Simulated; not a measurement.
# H5Pt: one candidate of a structure search, part 3 of 3

The task: take a trial cell of H5Pt to zero force and stress.

DFT PBE, scalar-relativistic, plane waves, PAW. The steps go on from the part before.

### 5 Variant: ecutwfc 350 eV, accuracy medium

The input, input.yaml:

```yaml
crystal:
  lattice:
    - [3.4430837008, 0.0, 0.0]
    - [-1.7215418504, 2.9817979523, 0.0]
    - [0.0, 0.0, 5.5875657945]
  atoms:
    - { symbol: H, position: [0.5, 0.0, 0.0] }
    - { symbol: H, position: [0.0, 0.5, 0.0] }
    - { symbol: H, position: [0.5, 0.5, 0.0] }
    - { symbol: H, position: [0.3333333333, 0.6666666667, 0.5] }
    - { symbol: H, position: [0.6666666667, 0.3333333333, 0.5] }
    - { symbol: Pt, position: [0.0, 0.0, 0.0] }
basis:
  ecutwfc: "350 eV"
kpoints:
  mp_grid: { grid: [12, 12, 8] }
hamiltonian:
  xc: pbe
scf:
  occupations: { method: gaussian, width: 0.1 }
output:
  forces: true
  eigenvalues: true
  stress: true
relax:
  adjacent_minimum: "off"
  f_tol: 0.01
  max_steps: 80
  cell: { stress_tol: 0.05 }
accuracy: medium
```

On the command line:

```bash
> dft run input.yaml --threads 1 --pin off --max-ram 2048MiB --backend cpu --events-out ev --progress --plain --runs-dir out
```

The log of the run:

```text
Warning: basis.ecutwfc = 350 eV is below the records' recommended 420 eV, and the density's cutoff is lower with it unless basis.ecutrho_ratio is high enough to keep the records' density cutoff: compare with a run at a higher cutoff
Warning: RAYON_NUM_THREADS=1 ignored (pool sized by the plan → 1); use --threads N
The last accepted step is kept in <dir> (removed where the run ends without a failure and the disk answers)
Engine: dft, aarch64-unknown-linux-gnu
Pseudopotentials: kind: paw
Pseudopotential: H, paw, valence charge 1, recommended cutoff 420 eV (normal), H.paw
Pseudopotential: Pt, paw, valence charge 18, recommended cutoff 420 eV (normal), Pt.paw
Functional definition: PBE
  parameter kappa = 0.804
  parameter beta = 0.06672455060314922
  exchange = pbe_x(kappa = kappa, mu = beta*pi^2/3)
  correlation = pbe_c(beta = beta)
Crystal: 6 atoms, lattice volume = 57.365 Å³
Basis set: ecut = 350 eV, 845 PW (Γ), exchange–correlation on 48×48×72 points (8 copies of the dense FFT grid, shifted against one another)
Bands: 18, of which v1, the nominal top of the filled ones, is band 12 counted from 1 (11 counted from 0)
Symmetry: 24 space group operations
Space group: P6/mmm (ITA 191), of the structure as read, at distance tolerance 3.9e-5 Å
k-points: 95 of 1152
Non-local potential: H, projectors of the file, l = 0: 2, l = 1: 1
Non-local potential: Pt, projectors of the file, l = 0: 3, l = 1: 2, l = 2: 2, l = 3: 1
PAW form: soft (Blöchl's): semilocal exchange-correlation on the pseudo side does not see the compensation charge
PAW one-centre angular grid: H, 110 points (default); XC on 64 Gauss nodes
PAW one-centre angular grid: Pt, 590 points (default); XC on 64 Gauss nodes
Initial density: superposition of atomic densities (neutral atoms: chi_scale 0, normalization atom), corrected by the library's trained network
Initial wavefunctions: pseudopotential atomic-orbital guess
Functional: x = pbe(κ = 0.804, μ = 0.2195149727645171), c = pbe(β = 0.06672455060314922)
SCF iter   1: F=—  HF=-12596.688467 eV  |F-HF|=—  |Δ(HF+E_count)|=         —  Δρ=2.13e-2  dr2=6.02e-1  ethr=1.77e-3  ⟨swp⟩=5.3  Hψ=8078  notcnv=0  defer=2
preconditioner: auto → LDOS  [metal: Δε(μ)=0.031 eV  Ē_g=10.338 eV  σ=0.100 eV  W_gap=0.17  n_scr=10 (ndim 8)  ℏωp=19.0 eV  f_vac=0.020  D(μ)=0.91/eV (n_scr^D=2)  β→1.0]
SCF iter   2: F=—  HF=-12596.607880 eV  |F-HF|=—  |Δ(HF+E_count)|=   8.06e-2  Δρ=1.15e-2  dr2=8.27e-2  ethr=1.77e-3  ⟨swp⟩=2.4  Hψ=3440  notcnv=0  defer=175
SCF iter   3: F=—  HF=-12596.590390 eV  |F-HF|=—  |Δ(HF+E_count)|=   1.75e-2  Δρ=3.98e-3  dr2=1.05e-2  ethr=3.59e-4  ⟨swp⟩=2.3  Hψ=3210  notcnv=0  defer=172
SCF iter   4: F=—  HF=-12596.588188 eV  |F-HF|=—  |Δ(HF+E_count)|=   2.20e-3  Δρ=6.65e-4  dr2=3.04e-4  ethr=4.55e-5  ⟨swp⟩=2.4  Hψ=2602  notcnv=0  defer=171
SCF iter   5: F=—  HF=-12596.588155 eV  |F-HF|=—  |Δ(HF+E_count)|=   3.36e-5  Δρ=1.20e-4  dr2=1.30e-5  ethr=1.32e-6  ⟨swp⟩=2.3  Hψ=2389  notcnv=0  defer=171
SCF iter   6: F=—  HF=-12596.588162 eV  |F-HF|=—  |Δ(HF+E_count)|=   7.09e-6  Δρ=2.67e-5  dr2=4.33e-7  ethr=5.65e-8  ⟨swp⟩=1.3  Hψ=1613  notcnv=0  defer=171
SCF iter   7: F=-12596.588162 eV  HF=-12596.588162 eV  |F-HF|=8.35e-10  |Δ(HF+E_count)|=   1.82e-8  Δρ=3.29e-6  dr2=4.31e-9  ethr=4.35e-10  ⟨swp⟩=8.3  Hψ=7378  notcnv=0
SCF 1 converged in 7 iterations: F = -12596.588162 eV  dr2 = 4.31e-9
relax step   1: F+E_penalty+E_count = -12596.58816164 eV  Δ(F+E_penalty+E_count) = +0.000e0 eV  max|allowed force component| = 8.192e-19 eV/Å  Δτ_max = 0.0000 Å  P = +0.426 GPa  Ω = 57.365 Å³  (7 SCF iters, dr2 threshold 1.00e-7 eV, accepted)
Crystal: 6 atoms, lattice volume = 58.338 Å³
Basis set: ecut = 350 eV, 869 PW (Γ), exchange–correlation on 48×48×72 points (8 copies of the dense FFT grid, shifted against one another)
Initial density: handed on by an earlier stage of this run
Initial wavefunctions: those handed on with the density
iter 1 solved again at ethr=5.91e-6 eV; its pass at ethr=3.10e-3 eV (dr2=1.36e-3 eV) is discarded
SCF iter   1: F=—  HF=-12596.584905 eV  |F-HF|=—  |Δ(HF+E_count)|=         —  Δρ=1.46e-3  dr2=1.59e-3  ethr=5.91e-6  ⟨swp⟩=1.6  Hψ=9721  notcnv=0
preconditioner: auto → LDOS  [metal: Δε(μ)=0.028 eV  Ē_g=10.480 eV  σ=0.100 eV  W_gap=0.15  n_scr=10 (ndim 8)  ℏωp=18.8 eV  f_vac=0.015  D(μ)=1.33/eV (n_scr^D=2)  β→1.0]
SCF iter   2: F=—  HF=-12596.584678 eV  |F-HF|=—  |Δ(HF+E_count)|=   2.27e-4  Δρ=8.45e-4  dr2=3.91e-4  ethr=5.91e-6  ⟨swp⟩=2.0  Hψ=2407  notcnv=0
SCF iter   3: F=—  HF=-12596.584609 eV  |F-HF|=—  |Δ(HF+E_count)|=   6.98e-5  Δρ=2.14e-4  dr2=3.59e-5  ethr=1.70e-6  ⟨swp⟩=2.6  Hψ=2752  notcnv=0
SCF iter   4: F=—  HF=-12596.584602 eV  |F-HF|=—  |Δ(HF+E_count)|=   6.21e-6  Δρ=4.57e-5  dr2=2.03e-6  ethr=1.56e-7  ⟨swp⟩=1.9  Hψ=2322  notcnv=0
SCF iter   5: F=-12596.584602 eV  HF=-12596.584602 eV  |F-HF|=2.09e-8  |Δ(HF+E_count)|=   2.83e-7  Δρ=5.60e-6  dr2=2.86e-8  ethr=2.61e-9  ⟨swp⟩=5.0  Hψ=7055  notcnv=0
SCF 2 converged in 5 iterations: F = -12596.584602 eV  dr2 = 2.86e-8
relax step   2: F+E_penalty+E_count = -12596.58460205 eV  Δ(F+E_penalty+E_count) = +3.560e-3 eV  max|allowed force component| = 4.626e-18 eV/Å  Δτ_max = 0.0000 Å  P = -0.045 GPa  Ω = 58.338 Å³  energy of the carried Pulay correction = -5.590e-3 eV  (5 SCF iters, dr2 threshold 6.00e-7 eV, accepted)
Crystal: 6 atoms, lattice volume = 58.585 Å³
Basis set: ecut = 350 eV, 881 PW (Γ), exchange–correlation on 48×48×72 points (8 copies of the dense FFT grid, shifted against one another)
iter 1 solved again at ethr=7.17e-7 eV; its pass at ethr=3.10e-3 eV (dr2=1.65e-4 eV) is discarded
SCF iter   1: F=—  HF=-12596.583241 eV  |F-HF|=—  |Δ(HF+E_count)|=         —  Δρ=3.97e-4  dr2=1.18e-4  ethr=7.17e-7  ⟨swp⟩=2.6  Hψ=9584  notcnv=0
preconditioner: auto → LDOS  [metal: Δε(μ)=0.023 eV  Ē_g=10.468 eV  σ=0.100 eV  W_gap=0.13  n_scr=10 (ndim 8)  ℏωp=18.8 eV  f_vac=0.015  D(μ)=1.33/eV (n_scr^D=2)  β→1.0]
SCF iter   2: F=—  HF=-12596.583230 eV  |F-HF|=—  |Δ(HF+E_count)|=   1.08e-5  Δρ=2.41e-4  dr2=3.06e-5  ethr=5.14e-7  ⟨swp⟩=2.0  Hψ=2425  notcnv=0
SCF iter   3: F=—  HF=-12596.583234 eV  |F-HF|=—  |Δ(HF+E_count)|=   3.09e-6  Δρ=4.76e-5  dr2=2.25e-6  ethr=1.33e-7  ⟨swp⟩=2.6  Hψ=2731  notcnv=0
SCF iter   4: F=—  HF=-12596.583233 eV  |F-HF|=—  |Δ(HF+E_count)|=   2.79e-7  Δρ=9.35e-6  dr2=1.07e-7  ethr=9.77e-9  ⟨swp⟩=1.5  Hψ=1997  notcnv=0
SCF iter   5: F=-12596.583233 eV  HF=-12596.583233 eV  |F-HF|=8.64e-10  |Δ(HF+E_count)|=   8.69e-9  Δρ=1.14e-6  dr2=1.29e-9  ethr=2.63e-10  ⟨swp⟩=4.0  Hψ=4787  notcnv=0
SCF 3 converged in 5 iterations: F = -12596.583233 eV  dr2 = 1.29e-9
relax step   3: F+E_penalty+E_count = -12596.58323330 eV  Δ(F+E_penalty+E_count) = +1.369e-3 eV  max|allowed force component| = 1.735e-18 eV/Å  Δτ_max = 0.0000 Å  P = -0.019 GPa  Ω = 58.585 Å³  energy of the carried Pulay correction = -7.130e-3 eV  (5 SCF iters, dr2 threshold 6.04e-8 eV, accepted)
[... from here on, the SCF cycles and remarks between the steps are left out ...]
relax step   4: F+E_penalty+E_count = -12596.59155838 eV  Δ(F+E_penalty+E_count) = -8.325e-3 eV  max|allowed force component| = 4.819e-19 eV/Å  Δτ_max = 0.0000 Å  P = +0.152 GPa  Ω = 58.585 Å³  stress off target by 3.38e-1 GPa  SCF on the basis re-selected at this cell (its energy is not comparable with the rows above)  (6 SCF iters)
relax step   5: F+E_penalty+E_count = -12596.58875650 eV  Δ(F+E_penalty+E_count) = +2.802e-3 eV  max|allowed force component| = 1.156e-18 eV/Å  Δτ_max = 0.0000 Å  P = +0.069 GPa  Ω = 59.200 Å³  energy of the carried Pulay correction = -3.643e-3 eV  (5 SCF iters, dr2 threshold 2.86e-7 eV, accepted)
relax step   6: F+E_penalty+E_count = -12596.58722488 eV  Δ(F+E_penalty+E_count) = +1.532e-3 eV  max|allowed force component| = 8.583e-18 eV/Å  Δτ_max = 0.0000 Å  P = -0.001 GPa  Ω = 59.469 Å³  energy of the carried Pulay correction = -5.250e-3 eV  (5 SCF iters, dr2 threshold 2.37e-8 eV, accepted)
relax step   7: F+E_penalty+E_count = -12596.59298776 eV  Δ(F+E_penalty+E_count) = -5.763e-3 eV  max|allowed force component| = 8.583e-18 eV/Å  Δτ_max = 0.0000 Å  P = +0.053 GPa  Ω = 59.469 Å³  stress off target by 1.68e-1 GPa  SCF on the basis re-selected at this cell (its energy is not comparable with the rows above)  (6 SCF iters)
relax step   8: F+E_penalty+E_count = -12596.59102574 eV  Δ(F+E_penalty+E_count) = +1.962e-3 eV  max|allowed force component| = 4.048e-18 eV/Å  Δτ_max = 0.0000 Å  P = +0.019 GPa  Ω = 59.855 Å³  energy of the carried Pulay correction = -2.219e-3 eV  (5 SCF iters, dr2 threshold 7.07e-8 eV, accepted)
relax step   9: F+E_penalty+E_count = -12596.59020867 eV  Δ(F+E_penalty+E_count) = +8.171e-4 eV  max|allowed force component| = 1.320e-17 eV/Å  Δτ_max = 0.0000 Å  P = -0.000 GPa  Ω = 59.998 Å³  energy of the carried Pulay correction = -3.054e-3 eV  (6 SCF iters, accepted)
relax step  10: F+E_penalty+E_count = -12596.59328357 eV  Δ(F+E_penalty+E_count) = -3.075e-3 eV  max|allowed force component| = 1.214e-17 eV/Å  Δτ_max = 0.0000 Å  P = +0.011 GPa  Ω = 59.998 Å³  stress off target by 7.61e-2 GPa  SCF on the basis re-selected at this cell (its energy is not comparable with the rows above)  (6 SCF iters)
relax step  11: F+E_penalty+E_count = -12596.59229874 eV  Δ(F+E_penalty+E_count) = +9.848e-4 eV  max|allowed force component| = 1.156e-18 eV/Å  Δτ_max = 0.0000 Å  P = +0.006 GPa  Ω = 60.181 Å³  energy of the carried Pulay correction = -1.042e-3 eV  (5 SCF iters, dr2 threshold 1.45e-8 eV, accepted)
iter 1 solved again at ethr=4.06e-7 eV; its pass at ethr=3.10e-3 eV (dr2=9.34e-5 eV) is discarded
SCF iter   1: F=—  HF=-12596.593032 eV  |F-HF|=—  |Δ(HF+E_count)|=         —  Δρ=1.52e-4  dr2=5.38e-7  ethr=4.06e-7  ⟨swp⟩=3.0  Hψ=12289  notcnv=0
preconditioner: auto → LDOS  [metal: Δε(μ)=0.014 eV  Ē_g=10.389 eV  σ=0.100 eV  W_gap=0.08  n_scr=10 (ndim 8)  ℏωp=18.5 eV  f_vac=0.017  D(μ)=1.44/eV (n_scr^D=2)  β→1.0]
SCF iter   2: F=—  HF=-12596.593399 eV  |F-HF|=—  |Δ(HF+E_count)|=   3.66e-4  Δρ=8.83e-6  dr2=3.35e-8  ethr=2.34e-9  ⟨swp⟩=2.0  Hψ=2468  notcnv=0
SCF iter   3: F=—  HF=-12596.593399 eV  |F-HF|=—  |Δ(HF+E_count)|=   6.15e-9  Δρ=4.30e-6  dr2=1.01e-8  ethr=1.45e-10  ⟨swp⟩=2.1  Hψ=2789  notcnv=0
SCF iter   4: F=—  HF=-12596.593399 eV  |F-HF|=—  |Δ(HF+E_count)|=   3.78e-9  Δρ=9.57e-7  dr2=4.54e-10  ethr=4.39e-11  ⟨swp⟩=2.8  Hψ=2754  notcnv=0
SCF iter   5: F=-12596.593399 eV  HF=-12596.593399 eV  |F-HF|=5.46e-12  |Δ(HF+E_count)|=  5.82e-11  Δρ=2.59e-7  dr2=3.60e-11  ethr=1.00e-12  ⟨swp⟩=4.2  Hψ=5273  notcnv=0
SCF 12 converged in 5 iterations: F = -12596.593399 eV  dr2 = 3.60e-11
relax step  12: F+E_penalty+E_count = -12596.59339865 eV  Δ(F+E_penalty+E_count) = -1.100e-3 eV  max|allowed force component| = 2.698e-18 eV/Å  Δτ_max = 0.0000 Å  P = +0.007 GPa  Ω = 60.181 Å³  stress off target by 4.55e-2 GPa  SCF on the basis re-selected at this cell (its energy is not comparable with the rows above)  (5 SCF iters)
basis re-selected at this cell: Δ(F+E_penalty+E_count) = -1.100e-3 eV, ΔP = +0.002 GPa vs the last step (what re-selecting the basis moved, of the pressure what is left beyond the Pulay correction that the steps carried, after the strain that the cell walked since its last selection, with what the two solves' SCF thresholds leave and, on support functions, any second-order correction that the steps lacked; it is no measure of the basis error at this ecutwfc). This SCF's stress stands 4.55e-2 GPa from its target on what of the cell is left free (relax.cell.stress_tol is 5.00e-2 GPa) and its largest allowed force component is 2.70e-18 eV/Å (relax.f_tol is 1.00e-2 eV/Å): within both
SCF converged after 5 iterations
Free energy (F): -12596.593399 eV
Harris-Foulkes:  -12596.593399 eV  (|F-HF|=5.46e-12)
Internal energy: -12596.586185 eV  (E = F + TS)
E sigma→0 (E₀):  -12596.589792 eV
Entropy (-TS):   -0.007214 eV (-1.202 meV/atom)
Fermi energy:    3.682769 eV
--- Per-component energies (eV) ---
  E_band       = -486.553413
  E_kinetic    = 700.187703
  E_local      = -3721.512236  (includes V_loc(G=0)·N_el)
  E_nonlocal   = 206.432137
  E_hartree    = 1488.489469
  E_xc         = -302.630362
  E_vxc        = -355.520233  (∫ρ·V_xc dr)
  E_paw        = -9456.959650  (= ΣΔE_a)
  E_vpaw       = -293.112544  (= ΣTr[D̂ρ^β])
  E_aug_tail   = -0.006890  (compensation charges beyond the density's cutoff)
  E_ewald      = -1510.586357
  E_smearing   = -0.007214  (= −TS)
  E_closure    = -0.000000  (closes the sum)
  Σ components = -12596.593399   (vs F -12596.593399, Δ=0.00e0)
--- Forces (eV/Å), atoms counted from 1 ---
  atom   1  H      0.00000000     0.00000000     0.00000000
  atom   2  H      0.00000000     0.00000000     0.00000000
  atom   3  H      0.00000000     0.00000000     0.00000000
  atom   4  H      0.00000000     0.00000000    -0.00000000
  atom   5  H     -0.00000000     0.00000000     0.00000000
  atom   6  Pt     0.00000000     0.00000000     0.00000000
  max |Σ_I F_I| component: 1.16e-18 eV/Å
--- Stress (GPa, compression-positive) ---
       -0.011915      -0.000000       0.000000
       -0.000000      -0.011915       0.000000
        0.000000       0.000000       0.045473
  P = ⅓ Tr σ = 0.0072 GPa (0.072 kbar)
--- Band table (eV; the first three rows and the last of 95) ---
  k-point 0: bands = ["-94.5519", "-49.1749", "-49.1749", "-48.0965", "-7.9184", "-2.7481", "-2.7481", "-0.7150", "1.8224", "1.8224", "2.6483", "5.2271", "8.3214", "13.0067", "13.0856", "13.0856", "15.6448", "15.6448"]
  k-point 1: bands = ["-94.5519", "-49.1748", "-49.1748", "-48.0964", "-7.9161", "-2.7481", "-2.7481", "-0.7071", "1.8222", "1.8222", "2.4821", "5.5276", "8.3262", "12.9844", "13.0876", "13.0876", "14.7186", "15.6671"]
  k-point 2: bands = ["-94.5519", "-49.1748", "-49.1748", "-48.0964", "-7.9117", "-2.7479", "-2.7479", "-0.6875", "1.8215", "1.8215", "2.1623", "6.2240", "8.3366", "12.9312", "13.0924", "13.0924", "13.3023", "15.7216"]
  k-point 94: bands = ["-94.5507", "-49.2083", "-49.2083", "-48.0929", "-3.4786", "-3.4786", "-0.5497", "0.8786", "0.8786", "2.6756", "3.0640", "3.0640", "3.3627", "3.3627", "8.9153", "12.7199", "14.3725", "14.3725"]
--- Relaxed structure (8 steps of the walk, 8 accepted, 4 SCFs on fresh bases) ---
  F+E_penalty+E_count = -12596.59339865 eV   max|allowed force component| = 2.698e-18 eV/Å   (the final SCF, on the basis selected at the relaxed cell)
  cell:  # Å, volume = 60.1809 Å³
    - [3.4465571003241284, 1.8339868789858546e-33, -3.668011070909848e-33]
    - [-1.7232785501620642, 2.9848060044743274, 4.9609620734633766e-33]
    - [-5.952586394784892e-33, 5.859577232366378e-33, 5.850012653187067]
  atoms:
    - { symbol: H, position: [0.5, 1.7223880582234317e-34, 0.0] }
    - { symbol: H, position: [5.551115123125783e-17, 0.5000000000000001, -8.552847072295026e-50] }
    - { symbol: H, position: [0.5, 0.5000000000000001, 2.1382117680737565e-50] }
    - { symbol: H, position: [0.3333333333333334, 0.666666666666667, 0.5] }
    - { symbol: H, position: [0.6666666666666669, 0.3333333333333334, 0.5] }
    - { symbol: Pt, position: [-1.8581452854171497e-34, -4.844216413753406e-35, -1.6472184286297693e-83] }
```

It took 36 s on 1 thread of Arm Neoverse V2, shared host; peak memory 0.35 GiB.

```
    run     ending  energy change  pressure (GPa)  gap (eV)  force (eV/Å)  cycles  time
 step 4  converged              0             0.0      0.00          0.00       -  30 s
variant  converged  +6.1 meV/atom             0.0      0.00          0.00       -  36 s
```

Changing the cutoff and accuracy level moves the energy by +6.1 meV/atom, and the final volume goes from 60.26 to 60.18 Å³. The log warns that the cutoff is under what these potentials recommend, so the shift holds truncation error. The variant is not converged in its settings.

### 6 What came out

What follows sums up all 3 parts. Changes of volume or cell count from the first structure of part 1.

| quantity | value |
| --- | --- |
| symmetry at the end (tolerance 0.05 Å) | space group P6/mmm (No. 191) |
| conventional cell | a = 3.446 Å, b = 3.446 Å, c = 5.859 Å, α = 90.00°, β = 90.00°, γ = 120.00° |
| volume | 10.04 Å³/atom |
| energy over the elements (uncorrected; H, N, O, F and Cl as molecules) | +0.96 eV/atom |
| gap on the mesh | none (metal) |

In words: The space group P6/mmm (No. 191) is kept, and the volume per atom grows by 14.9 % from the first guess. The formation energy is positive, so the separate elements lie lower. No finished test with a distortion of lower symmetry is shown, so the end may be a saddle point. Spin-orbit coupling is left out for Pt.
